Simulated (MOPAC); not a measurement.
# C2H6ClSi2 (SMILES [SiH2]/C=C/[SiH2]Cl) at AM1

Aim: the vertical ionisation energy of C2H6ClSi2 at AM1, from 2 runs. 

The results are computed with MOPAC 23.2.5.

11 further runs of the same task are left out: 11 set aside as unsound or not needed.

### 1 Starting point

The species is C2H6ClSi2 (11 atoms), meant as a doublet with charge 0. As SMILES, `[SiH2]/C=C/[SiH2]Cl`. The shape was relaxed beforehand at AM1. This is one conformer, not always the lowest.

Bond lengths: Si1–C2 1.696 Å, C2–C3 1.356 Å, C3–Si4 1.754 Å, Si4–Cl5 2.089 Å, Si1–H6 1.453 Å, Si1–H7 1.453 Å, C2–H8 1.106 Å, C3–H9 1.103 Å, Si4–H10 1.463 Å, Si4–H11 1.462 Å. Some angles: Si1–C2–C3 122.3°, C2–C3–Si4 122.1°, C3–Si4–Cl5 111.2°, Si1–C2–H8 119.6°, C3–C2–H8 118.1°, C2–Si1–H6 121.5°, C2–Si1–H7 121.5°, C2–C3–H9 118.8°, Si4–C3–H9 119.1°, C3–Si4–H10 110.3°.

### 2 The harmonic vibrations at AM1

run.mop reads:

```
AM1 FORCE CHARGE=0 THERMO(298,398,100) THREADS=1 AUX(PRECISION=6)
job C2H6ClSi2
[SiH2]C=C[SiH2]Cl
Si    -0.486270 +1     1.535053 +1     1.770901 +1
C     -0.601597 +1     0.487580 +1     0.441893 +1
C      0.471832 +1    -0.179361 +1    -0.050134 +1
Si     0.350131 +1    -1.253746 +1    -1.431084 +1
Cl     0.988801 +1    -3.182252 +1    -0.945544 +1
H      0.782044 +1     1.782663 +1     2.434122 +1
H     -1.645497 +1     2.248358 +1     2.278317 +1
H     -1.582127 +1     0.328804 +1    -0.044990 +1
H      1.453756 +1    -0.035421 +1     0.431975 +1
H      1.191745 +1    -0.771286 +1    -2.526705 +1
H     -1.025951 +1    -1.337008 +1    -1.917590 +1
```

The run is started by

```sh
$ mopac run.mop
```

run.out:

```text
MOPAC v23.2.5
AM1 CALCULATION RESULTS
[...]
           Empirical Formula: C2 H6 Si2 Cl  =    11 atoms
      MOLECULAR POINT GROUP   :   C1
[...]
 DIPOLE           X         Y         Z       TOTAL
 POINT-CHG.    -1.270    -1.140    -1.487     2.264
 HYBRID         0.097     0.055     0.060     0.126
 SUM           -1.174    -1.085    -1.427     2.143
          GRADIENT NORM =   0.12393
[...]
          ZERO POINT ENERGY      40.205 KCAL/MOL
[...]
 FREQUENCY            26.77         C  2 -- C  3         +20.4% (999.0%)      0.0%
[...]
 FREQUENCY            75.79         Si 1 -- C  2         +19.2% (342.9%)      0.1%
[...]
 FREQUENCY          2265.60         Si 1 -- H  6         +52.5% ( 72.2%)     98.4%
[...]
 FREQUENCY          2270.37         Si 1 -- H  7         +52.3% ( 73.0%)     98.9%
[...]
 FREQUENCY          3121.71         C  2 -- H  8         +76.6% ( 89.0%)    100.0%
[...]
 FREQUENCY          3150.92         C  3 -- H  9         +77.2% ( 88.7%)    100.0%
[...]
   TEMP. (K)   PARTITION FUNCTION   H.O.F.    ENTHALPY  HEAT CAPACITY ENTROPY
                                   KCAL/MOL   CAL/MOLE    CAL/K/MOL  CAL/K/MOL
 298.00  VIB.     0.6319D+03                  3715.4132    22.8236    25.2827
         ROT.     0.3696D+06                   888.2803     2.9808    28.4570
         INT.     0.2335D+09                  4603.6935    25.8044    53.7397
         TRA.     0.1298D+28                  1480.4672     4.9680    40.3010
         TOT.                      -21.349    6084.1606    30.7724    94.0407
 298.00  VIB.     0.6319D+03                  3715.4132    22.8236    25.2827
         ROT.     0.3696D+06                   888.2803     2.9808    28.4570
[...]
           FORCE CONSTANT IN CARTESIAN COORDINATES (Millidynes/A)
    ATOM   CHEMICAL       X               Y               Z
   NUMBER   SYMBOL  FORCE CONSTANT  FORCE CONSTANT  FORCE CONSTANT
      1      Si        5.540585        4.757017        0.059863
      2       C        7.087332       10.449536        1.418848
      3       C        7.384766       10.561008        1.731432
      4      Si        4.317297        4.005514        3.234506
      5      Cl        0.368042        0.517836        1.124685
      6       H        0.989302        2.206774        0.021553
      7       H        0.987688        2.208612        0.021073
      8       H        1.862500        4.351469        0.353228
      9       H        1.817438        4.448529        0.308900
     10       H        0.572889        0.773312        2.009330
[...]
 * JOB ENDED NORMALLY *
[...]
```

It took 0.2 s on 1 thread of Intel Xeon Platinum 8375C at 2.90GHz (Ice Lake), shared host.

### 3 The singlet cation: a single-point energy at AM1

c2h6clsi2.mop reads:

```
CHARGE=1 1SCF DISP SINGLET AM1 AUX(PRECISION=6) T=10M THREADS=1
energy of C2H6ClSi2

Si    -0.486270 +1     1.535053 +1     1.770901 +1
C     -0.601597 +1     0.487580 +1     0.441893 +1
C      0.471832 +1    -0.179361 +1    -0.050134 +1
Si     0.350131 +1    -1.253746 +1    -1.431084 +1
Cl     0.988801 +1    -3.182252 +1    -0.945544 +1
H      0.782044 +1     1.782663 +1     2.434122 +1
H     -1.645497 +1     2.248358 +1     2.278317 +1
H     -1.582127 +1     0.328804 +1    -0.044990 +1
H      1.453756 +1    -0.035421 +1     0.431975 +1
H      1.191745 +1    -0.771286 +1    -2.526705 +1
H     -1.025951 +1    -1.337008 +1    -1.917590 +1
```

The run is started by

```sh
$ mopac c2h6clsi2.mop
```

c2h6clsi2.out:

```text
MOPAC v23.2.5
AM1 CALCULATION RESULTS

 *  AM1        - The AM1 Hamiltonian to be used
 *  SINGLET    - SPIN STATE DEFINED AS A SINGLET
 *
 *
 *
 *                 CHARGE ON SYSTEM = +1
 *
 *
 *
 *  1SCF       - DO 1 SCF AND THEN STOP
 *  THREADS=1  - MULTI-THREADING NOT USED
 *  AUX        - OUTPUT AUXILIARY INFORMATION
 *  DISP       - PRINT DISPERSION AND HYDROGEN BOND ENERGIES
CHARGE=1 1SCF DISP SINGLET AM1 AUX(PRECISION=6) T=10M THREADS=1
 energy of C2H6ClSi2

   ATOM   CHEMICAL          X               Y               Z
  NUMBER   SYMBOL      (ANGSTROMS)     (ANGSTROMS)     (ANGSTROMS)

     1      Si         -0.48627000  *   1.53505300  *   1.77090100  *
     2       C         -0.60159700  *   0.48758000  *   0.44189300  *
     3       C          0.47183200  *  -0.17936100  *  -0.05013400  *
     4      Si          0.35013100  *  -1.25374600  *  -1.43108400  *
     5      Cl          0.98880100  *  -3.18225200  *  -0.94554400  *
     6       H          0.78204400  *   1.78266300  *   2.43412200  *
     7       H         -1.64549700  *   2.24835800  *   2.27831700  *
     8       H         -1.58212700  *   0.32880400  *  -0.04499000  *
     9       H          1.45375600  *  -0.03542100  *   0.43197500  *
    10       H          1.19174500  *  -0.77128600  *  -2.52670500  *
    11       H         -1.02595100  *  -1.33700800  *  -1.91759000  *

          CARTESIAN COORDINATES

    NO.       ATOM           X           Y           Z

     1        Si         -0.4863      1.5351      1.7709
     2         C         -0.6016      0.4876      0.4419
     3         C          0.4718     -0.1794     -0.0501
     4        Si          0.3501     -1.2537     -1.4311
     5        Cl          0.9888     -3.1823     -0.9455
     6         H          0.7820      1.7827      2.4341
     7         H         -1.6455      2.2484      2.2783
     8         H         -1.5821      0.3288     -0.0450
     9         H          1.4538     -0.0354      0.4320
    10         H          1.1917     -0.7713     -2.5267
    11         H         -1.0260     -1.3370     -1.9176

           Empirical Formula: C2 H6 Si2 Cl  =    11 atoms

      MOLECULAR POINT GROUP   :   C1

 SINGLET STATE CALCULATION

      RHF CALCULATION, NO. OF DOUBLY OCCUPIED LEVELS = 14

 -------------------------------------------------------------------------------
 CHARGE=1 1SCF DISP SINGLET AM1 AUX(PRECISION=6) T=10M THREADS=1
 energy of C2H6ClSi2

     1SCF WAS SPECIFIED, SO BFGS WAS NOT USED
     SCF FIELD WAS ACHIEVED

                              AM1 CALCULATION

          FINAL HEAT OF FORMATION =        163.29233 KCAL/MOL =     683.21511 KJ/MOL

          TOTAL ENERGY            =     -20112.62018 KCAL/MOL = ELECTRONIC ENERGY + CORE-CORE REPULSION
          ENERGY OF ATOMS         =      20275.91251 KCAL/MOL
                              SUM =        163.29233 KCAL/MOL
          DISPERSION ENERGY       =          0.00000 KCAL/MOL
                              SUM =        163.29233 KCAL/MOL = FINAL HEAT OF FORMATION

          TOTAL ENERGY            =       -872.16576 EV
          ELECTRONIC ENERGY       =      -2608.52013 EV
          CORE-CORE REPULSION     =       1736.35437 EV
          COSMO AREA              =        163.28 SQUARE ANGSTROMS
          COSMO VOLUME            =        160.47 CUBIC ANGSTROMS

          IONIZATION POTENTIAL    =         14.718999 EV
          HOMO LUMO ENERGIES (EV) =        -14.719 -7.534
          NO. OF FILLED LEVELS    =         14
          MOLECULAR WEIGHT        =        121.6934         POINT GROUP:  C1

          MOLECULAR DIMENSIONS (Angstroms)

            Atom       Atom       Distance
            H     7   Cl     5     6.84283
            H    11    H     6     4.15566
            H    10   Cl     5     2.56591

          SCF CALCULATIONS        =          1

          WALL-CLOCK TIME         =      0.008 SECONDS
          COMPUTATION TIME        =      0.007 SECONDS

   ATOM   CHEMICAL          X               Y               Z
  NUMBER   SYMBOL      (ANGSTROMS)     (ANGSTROMS)     (ANGSTROMS)

     1      Si         -0.48627000  *   1.53505300  *   1.77090100  *
     2       C         -0.60159700  *   0.48758000  *   0.44189300  *
     3       C          0.47183200  *  -0.17936100  *  -0.05013400  *
     4      Si          0.35013100  *  -1.25374600  *  -1.43108400  *
     5      Cl          0.98880100  *  -3.18225200  *  -0.94554400  *
     6       H          0.78204400  *   1.78266300  *   2.43412200  *
     7       H         -1.64549700  *   2.24835800  *   2.27831700  *
     8       H         -1.58212700  *   0.32880400  *  -0.04499000  *
     9       H          1.45375600  *  -0.03542100  *   0.43197500  *
    10       H          1.19174500  *  -0.77128600  *  -2.52670500  *
    11       H         -1.02595100  *  -1.33700800  *  -1.91759000  *

                             CARTESIAN COORDINATES

   1   Si       -0.486270000     1.535053000     1.770901000
   2    C       -0.601597000     0.487580000     0.441893000
   3    C        0.471832000    -0.179361000    -0.050134000
   4   Si        0.350131000    -1.253746000    -1.431084000
   5   Cl        0.988801000    -3.182252000    -0.945544000
   6    H        0.782044000     1.782663000     2.434122000
   7    H       -1.645497000     2.248358000     2.278317000
   8    H       -1.582127000     0.328804000    -0.044990000
   9    H        1.453756000    -0.035421000     0.431975000
  10    H        1.191745000    -0.771286000    -2.526705000
  11    H       -1.025951000    -1.337008000    -1.917590000

           Empirical Formula: C2 H6 Si2 Cl  =    11 atoms

      MOLECULAR POINT GROUP   :   C1

                  EIGENVALUES
 -40.09655 -39.16596 -27.65932 -22.36508 -21.02987 -19.68562 -19.22575 -17.93038
 -17.77275 -17.00438 -16.86643 -16.29376 -15.18357 -14.71900  -7.53395  -4.86211
  -4.34480  -3.96189  -3.74205  -3.67536  -2.91409  -2.38206  -2.06911  -1.21018
  -0.62263  -0.20222

              NET ATOMIC CHARGES AND DIPOLE CONTRIBUTIONS

  ATOM NO.   TYPE          CHARGE      No. of ELECS.   s-Pop       p-Pop
    1         Si           1.403690        2.5963     0.89057     1.70574
    2          C          -0.636009        4.6360     1.29386     3.34215
    3          C          -0.248774        4.2488     1.31926     2.92951
    4         Si           0.957385        3.0426     0.81998     2.22263
    5         Cl          -0.237922        7.2379     1.98200     5.25592
    6          H          -0.153252        1.1533     1.15325
    7          H          -0.139242        1.1392     1.13924
    8          H           0.186605        0.8134     0.81340
    9          H           0.149903        0.8501     0.85010
   10          H          -0.129011        1.1290     1.12901
   11          H          -0.153372        1.1534     1.15337
 DIPOLE           X         Y         Z       TOTAL
 POINT-CHG.    -2.492     9.769     5.818    11.640
 HYBRID         0.018     0.018     0.165     0.167
 SUM           -2.474     9.787     5.983    11.735

          ATOMIC ORBITAL ELECTRON POPULATIONS

     Atom    s        px        py        pz
    1 Si   0.89057   0.78117   0.42095   0.50363
    2  C   1.29386   1.06686   1.12244   1.15286
    3  C   1.31926   0.99921   0.90346   1.02684
    4 Si   0.81998   0.84504   0.65980   0.71779
    5 Cl   1.98200   1.91434   1.41333   1.92824
    6  H   1.15325
    7  H   1.13924
    8  H   0.81340
    9  H   0.85010
   10  H   1.12901
   11  H   1.15337

 *                    *
 * JOB ENDED NORMALLY *
 *                    *

 TOTAL JOB TIME:             0.01 SECONDS

 == MOPAC DONE ==
```

Run time: 0.04 s. Hardware: 1 thread of Intel Xeon Platinum 8375C at 2.90GHz (Ice Lake), shared host.

### 4 Summary of results

Level: AM1.

| quantity | value |
| --- | --- |
| run 2, AM1: heat of formation | -21.3 kcal/mol |
| run 2, AM1: lowest harmonic wavenumber | 27 cm⁻¹ |
| run 2, AM1: highest harmonic wavenumber | 3151 cm⁻¹ |
| run 2, AM1: zero-point energy | 168.2 kJ/mol |
| singlet cation: total energy | -32.05150 Eh |
| singlet cation: HOMO energy | -14.72 eV |
| singlet cation: LUMO energy | -7.53 eV |
| singlet cation: HOMO–LUMO gap | 7.18 eV |
| singlet cation: heat of formation | 163.3 kcal/mol |
| vertical ionisation energy (to the singlet cation) | 8.007 eV |

In words: Removing an electron at fixed nuclei costs 8.01 eV (773 kJ/mol). Only the singlet of the ionised species was computed; a triplet could lie lower. All 27 modes (run 2, AM1) are real, though the softest (27 cm⁻¹) is within numerical noise.
